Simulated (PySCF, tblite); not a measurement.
# C2H3F3S2: changes of charge, electronic excitations, EPR parameters, part 4 of 4

tblite 0.8.0 and PySCF 2.14.0. Atoms count from 0. The steps go on from the part before.

## (27) Changes of charge: HF/ma-def2-TZVP

This step combines the energies above: geometries from PBE0-D3(BJ)/def2-SVP, zero-point and thermal terms from PBE0-D3(BJ)/def2-SVP.

What the job is given:

```
{"job": {"kind": "rx", "dirs": [1], "geom": {"xc": "PBE0", "basis": "def2-SVP", "d3": "d3bj", "grid": 1}, "hess": 1, "level": {"xc": "HF", "basis": "ma-def2-TZVP"}}, "charge": 0, "multiplicity": 1}
C      1.849421     0.262751    -0.113994
S      0.622669     0.351796    -1.443080
S     -0.690029    -1.139644    -0.916114
C     -1.800467    -0.227221     0.209098
F     -2.716775    -1.090575     0.632148
F     -1.157019     0.257923     1.270003
F     -2.410550     0.787302    -0.379837
H      2.363588    -0.707562    -0.114999
H      1.381026     0.453588     0.859701
H      2.575673     1.061115    -0.330103
```

Output (the driver's rows laid out field by field):

```text
ionisation and electron attachment, HF/ma-def2-TZVP // PBE0-D3(BJ)/def2-SVP

row 1
  change                  oxidation
  charge                  1
  multiplicity            2
  vertical_ev             8.7511
  vertical_s2             0.77
  formula                 C2H3F3S2
  smiles                  C[S+]SC(F)(F)F
  kept                    yes
  pieces                  1
  point_group             C1
  adiabatic_electronic_ev 8.3509
  adiabatic_ev            8.3465
  free_energy_ev          8.328
  s2                      0.78
  bonds_moved             2 3 1.825 1.903; 1 2 2.056 2.011; 3 4 1.328 1.298; 3 5 1.332 1.308
  spin_on                 1 S 0.726; 2 S 0.29
  charge_moved            1 S 0.478; 2 S 0.179
  vertical_back_ev        7.566
  relaxation_parent_ev    0.7849
  relaxation_ion_ev       0.4001
  reorganisation_ev       1.185
```

Wall time 62 s (1 thread of Arm Neoverse V1, shared host); peak memory 0.93 GiB.

Energy taken up on oxidation, or given off on reduction (eV; adiabatic with zero-point energy):

```tsv
change	product	vertical	adiabatic	free energy	reorganisation	⟨S²⟩
oxidation (multiplicity 2)	C[S+]SC(F)(F)F	8.75	8.35	8.33	1.19	0.78
```

On oxidation to multiplicity 2 charge changes most on S1 (+0.48 e), S2 (+0.18 e); the spin sits on S1 (0.73), S2 (0.29); the bond S2–C3 goes from 1.825 to 1.903 Å.

## (28) Single point (C₂H₃F₃S₂): B97-2/pcseg-1

Geometry: PBE0-D3(BJ)/def2-SVP.

The job, as its differences from that of step 27:

```diff
@@ -1,2 +1,2 @@
-{"job": {"kind": "rx", "dirs": [1], "geom": {"xc": "PBE0", "basis": "def2-SVP", "d3": "d3bj", "grid": 1}, "hess": 1, "level": {"xc": "HF", "basis": "ma-def2-TZVP"}}, "charge": 0, "multiplicity": 1}
+{"job": {"kind": "sp", "xc": "B97-2", "basis": "pcseg-1", "grid": 2, "scf": {"diis_space": 4}}, "charge": 0, "multiplicity": 1}
 C      1.849421     0.262751    -0.113994
```

The program printed:

```text
final grid: 96840 points
cycle   1  E = -1173.6198545219  dE =  1.027e+00  |g| = 8.389e-01  |ddm| = 3.421e+00
cycle   2  E = -1173.4388034739  dE =  1.811e-01  |g| = 1.344e+00  |ddm| = 1.388e+00
cycle   3  E = -1173.7521781180  dE = -3.134e-01  |g| = 4.928e-02  |ddm| = 8.914e-01
cycle   4  E = -1173.7525091945  dE = -3.311e-04  |g| = 3.498e-02  |ddm| = 1.229e-01
cycle   5  E = -1173.7528924237  dE = -3.832e-04  |g| = 7.836e-03  |ddm| = 6.397e-02
cycle   6  E = -1173.7529105592  dE = -1.814e-05  |g| = 1.646e-03  |ddm| = 1.294e-02
cycle   7  E = -1173.7529109469  dE = -3.877e-07  |g| = 9.935e-04  |ddm| = 2.046e-03
cycle   8  E = -1173.7529110994  dE = -1.526e-07  |g| = 3.182e-04  |ddm| = 7.641e-04
cycle   9  E = -1173.7529111170  dE = -1.756e-08  |g| = 7.746e-05  |ddm| = 2.899e-04
cycle  10  E = -1173.7529111181  dE = -1.116e-09  |g| = 3.130e-05  |ddm| = 1.246e-04
converged SCF energy = -1173.7529111181
```

Run time: 4.3 s. Hardware: 1 thread of Arm Neoverse V1, shared host; peak memory 0.69 GiB.

## (29) Single point (C₂H₃F₃S₂+ (doublet)): B97-2/pcseg-1

Geometry: PBE0-D3(BJ)/def2-SVP, that of another charge or spin state.

The job, as its differences from that of step 28:

```diff
@@ -1,2 +1,2 @@
-{"job": {"kind": "sp", "xc": "B97-2", "basis": "pcseg-1", "grid": 2, "scf": {"diis_space": 4}}, "charge": 0, "multiplicity": 1}
+{"job": {"kind": "sp", "xc": "B97-2", "basis": "pcseg-1", "grid": 2, "scf": {"diis_space": 4}}, "charge": 1, "multiplicity": 2}
 C      1.849421     0.262751    -0.113994
```

The program printed:

```text
final grid: 96840 points
cycle   1  E = -1173.2181542031  dE =  1.429e+00  |g| = 6.552e-01  |ddm| = 2.437e+00
cycle   2  E = -1172.9818080625  dE =  2.363e-01  |g| = 1.072e+00  |ddm| = 1.265e+00
cycle   3  E = -1173.3959646091  dE = -4.142e-01  |g| = 6.420e-02  |ddm| = 7.658e-01
cycle   4  E = -1173.3971865822  dE = -1.222e-03  |g| = 3.405e-02  |ddm| = 8.951e-02
cycle   5  E = -1173.3975862277  dE = -3.996e-04  |g| = 1.524e-02  |ddm| = 4.432e-02
cycle   6  E = -1173.3976946407  dE = -1.084e-04  |g| = 3.037e-03  |ddm| = 2.039e-02
cycle   7  E = -1173.3977012919  dE = -6.651e-06  |g| = 2.561e-03  |ddm| = 8.867e-03
cycle   8  E = -1173.3977059760  dE = -4.684e-06  |g| = 6.966e-04  |ddm| = 5.103e-03
cycle   9  E = -1173.3977067609  dE = -7.848e-07  |g| = 3.873e-04  |ddm| = 2.393e-03
cycle  10  E = -1173.3977068884  dE = -1.275e-07  |g| = 4.304e-04  |ddm| = 1.606e-03
cycle  11  E = -1173.3977069695  dE = -8.117e-08  |g| = 1.634e-04  |ddm| = 5.426e-04
cycle  12  E = -1173.3977070253  dE = -5.573e-08  |g| = 1.316e-04  |ddm| = 9.668e-04
cycle  13  E = -1173.3977070322  dE = -6.969e-09  |g| = 6.290e-05  |ddm| = 2.168e-04
converged SCF energy = -1173.3977070322
```

Run time: 10 s. Hardware: 1 thread of Arm Neoverse V1, shared host; peak memory 0.71 GiB.

## (30) Single point (C2H3F3S2): B97-2/pcseg-1

Geometry: PBE0-D3(BJ)/def2-SVP, that of another charge or spin state.

What the job is given:

```
{"job": {"kind": "sp", "xc": "B97-2", "basis": "pcseg-1", "grid": 2, "scf": {"diis_space": 4}}, "charge": 0, "multiplicity": 1}
C      1.506160     0.543485    -0.039341
S      1.033064    -0.235014    -1.589517
S     -0.890990    -0.817015    -1.517343
C     -1.515628    -0.443835     0.241421
F     -2.741611    -0.869742     0.237834
F     -0.787686    -1.093326     1.112818
F     -1.456188     0.843872     0.461312
H      1.444779    -0.176807     0.788557
H      0.889081     1.433655     0.148079
H      2.553487     0.832768    -0.217638
```

The program printed:

```text
final grid: 96840 points
cycle   1  E = -1173.5849276270  dE =  1.158e+00  |g| = 8.404e-01  |ddm| = 3.458e+00
cycle   2  E = -1173.4054270452  dE =  1.795e-01  |g| = 1.327e+00  |ddm| = 1.518e+00
cycle   3  E = -1173.7231664982  dE = -3.177e-01  |g| = 4.378e-02  |ddm| = 9.571e-01
cycle   4  E = -1173.7234000170  dE = -2.335e-04  |g| = 3.274e-02  |ddm| = 9.200e-02
cycle   5  E = -1173.7237075983  dE = -3.076e-04  |g| = 6.265e-03  |ddm| = 4.787e-02
cycle   6  E = -1173.7237180305  dE = -1.043e-05  |g| = 1.254e-03  |ddm| = 9.924e-03
cycle   7  E = -1173.7237182427  dE = -2.122e-07  |g| = 9.349e-04  |ddm| = 2.637e-03
cycle   8  E = -1173.7237184539  dE = -2.112e-07  |g| = 2.485e-04  |ddm| = 1.164e-03
cycle   9  E = -1173.7237184642  dE = -1.036e-08  |g| = 5.227e-05  |ddm| = 1.986e-04
cycle  10  E = -1173.7237184647  dE = -4.602e-10  |g| = 2.493e-05  |ddm| = 7.049e-05
converged SCF energy = -1173.7237184647
```

Wall time 4.4 s (1 thread of Arm Neoverse V1, shared host); peak memory 0.7 GiB.

## (31) Single point (C₂H₃F₃S₂+ (doublet), C[S+]SC(F)(F)F): B97-2/pcseg-1

Geometry: PBE0-D3(BJ)/def2-SVP.

The job, as its differences from that of step 30:

```diff
@@ -1,2 +1,2 @@
-{"job": {"kind": "sp", "xc": "B97-2", "basis": "pcseg-1", "grid": 2, "scf": {"diis_space": 4}}, "charge": 0, "multiplicity": 1}
+{"job": {"kind": "sp", "xc": "B97-2", "basis": "pcseg-1", "grid": 2, "scf": {"diis_space": 4}}, "charge": 1, "multiplicity": 2}
 C      1.506160     0.543485    -0.039341
```

The program printed:

```text
final grid: 96840 points
cycle   1  E = -1173.2597573689  dE =  1.483e+00  |g| = 6.330e-01  |ddm| = 2.454e+00
cycle   2  E = -1173.0703258429  dE =  1.894e-01  |g| = 1.007e+00  |ddm| = 1.112e+00
cycle   3  E = -1173.4192905946  dE = -3.490e-01  |g| = 6.783e-02  |ddm| = 6.476e-01
cycle   4  E = -1173.4202828935  dE = -9.923e-04  |g| = 4.893e-02  |ddm| = 1.483e-01
cycle   5  E = -1173.4217514571  dE = -1.469e-03  |g| = 1.505e-02  |ddm| = 8.699e-02
cycle   6  E = -1173.4218941103  dE = -1.427e-04  |g| = 2.929e-03  |ddm| = 2.375e-02
cycle   7  E = -1173.4218981996  dE = -4.089e-06  |g| = 1.451e-03  |ddm| = 3.634e-03
cycle   8  E = -1173.4218992089  dE = -1.009e-06  |g| = 4.335e-04  |ddm| = 1.538e-03
cycle   9  E = -1173.4218993170  dE = -1.081e-07  |g| = 2.911e-04  |ddm| = 8.465e-04
cycle  10  E = -1173.4218993636  dE = -4.656e-08  |g| = 1.702e-04  |ddm| = 5.562e-04
cycle  11  E = -1173.4218993766  dE = -1.296e-08  |g| = 1.122e-04  |ddm| = 3.740e-04
cycle  12  E = -1173.4218993841  dE = -7.548e-09  |g| = 5.801e-05  |ddm| = 1.964e-04
converged SCF energy = -1173.4218993841
```

Wall time 9.7 s (1 thread of Arm Neoverse V1, shared host); peak memory 0.7 GiB.

## (32) Changes of charge: B97-2/pcseg-1

This step combines the energies above: geometries from PBE0-D3(BJ)/def2-SVP, zero-point and thermal terms from PBE0-D3(BJ)/def2-SVP.

What the job is given:

```
{"job": {"kind": "rx", "dirs": [1], "geom": {"xc": "PBE0", "basis": "def2-SVP", "d3": "d3bj", "grid": 1}, "hess": 1, "level": {"xc": "B97-2", "basis": "pcseg-1", "scf": {"diis_space": 4}}}, "charge": 0, "multiplicity": 1}
C      1.849421     0.262751    -0.113994
S      0.622669     0.351796    -1.443080
S     -0.690029    -1.139644    -0.916114
C     -1.800467    -0.227221     0.209098
F     -2.716775    -1.090575     0.632148
F     -1.157019     0.257923     1.270003
F     -2.410550     0.787302    -0.379837
H      2.363588    -0.707562    -0.114999
H      1.381026     0.453588     0.859701
H      2.575673     1.061115    -0.330103
```

Output (the driver's rows laid out field by field):

```text
ionisation and electron attachment, B97-2/pcseg-1 // PBE0-D3(BJ)/def2-SVP

row 1
  change                  oxidation
  charge                  1
  multiplicity            2
  vertical_ev             9.6656
  vertical_s2             0.754
  formula                 C2H3F3S2
  smiles                  C[S+]SC(F)(F)F
  kept                    yes
  pieces                  1
  point_group             C1
  adiabatic_electronic_ev 9.0073
  adiabatic_ev            9.0029
  free_energy_ev          8.9843
  s2                      0.754
  bonds_moved             2 3 1.825 1.903; 1 2 2.056 2.011; 3 4 1.328 1.298; 3 5 1.332 1.308
  spin_on                 1 S 0.563; 2 S 0.418
  charge_moved            1 S 0.392; 2 S 0.255
  vertical_back_ev        8.2129
  relaxation_parent_ev    0.7944
  relaxation_ion_ev       0.6583
  reorganisation_ev       1.4527
```

Wall time 29 s (1 thread of Arm Neoverse V1, shared host); peak memory 0.7 GiB.

Energy taken up on oxidation, or given off on reduction (eV; adiabatic with zero-point energy):

```tsv
change	product	vertical	adiabatic	free energy	reorganisation	⟨S²⟩
oxidation (multiplicity 2)	C[S+]SC(F)(F)F	9.67	9.00	8.98	1.45	0.75
```

On oxidation to multiplicity 2 charge changes most on S1 (+0.39 e), S2 (+0.26 e); the spin sits on S1 (0.56), S2 (0.42); the bond S2–C3 goes from 1.825 to 1.903 Å.

## (33) Outcome

What follows sums up all 4 parts.

```
                                     quantity                                value
    strongest single infrared mode (GFN2-xTB)                1071 cm⁻¹, 289 km/mol
                 zero-point energy (GFN2-xTB)                        32.6 kcal/mol
                                  point group                                   C1
         rotational constants (main isotopes)                 3.19, 1.20, 1.14 GHz
ionisation energy (wB97X-D3(BJ)/ma-def2-TZVP)  vertical 9.76 eV, adiabatic 9.14 eV
              lowest singlet (PBE0/def2-SVPD)          4.67 eV (265 nm), f = 0.006
     brightest single state of those computed          state 6, 7.03 eV, f = 0.014
      ionisation energy (BP86-D3(BJ)/cc-pVDZ)  vertical 9.33 eV, adiabatic 8.68 eV
          ionisation energy (HF/ma-def2-TZVP)  vertical 8.75 eV, adiabatic 8.35 eV
            ionisation energy (B97-2/pcseg-1)  vertical 9.67 eV, adiabatic 9.00 eV
```

**Reading.** All 24 modes are real, so the xTB geometry is a minimum. The strongest single mode, at 1071 cm⁻¹, moves mainly C3. Unscaled tight-binding wavenumbers are off by several per cent, some by more. Its intensities can rank the bands wrongly. The optimisation took 13 steps and gained 0.043 eV; among the close pairs (by a distance rule), S1–S2 changed most, from 2.019 to 2.056 Å (PBE0/def2-SVP). At wB97X-D3(BJ)/ma-def2-TZVP, relaxation with the zero-point term after oxidation moves the energy taken up from 9.76 eV (vertical) to 9.14 eV (adiabatic, with zero-point energy). The first singlet state (HOMO→LUMO 0.98) lies at 4.67 eV and is weak; of the 6 states computed, the strongest absorption comes from state 6 at 7.03 eV (the last computed, so partners may be missing).
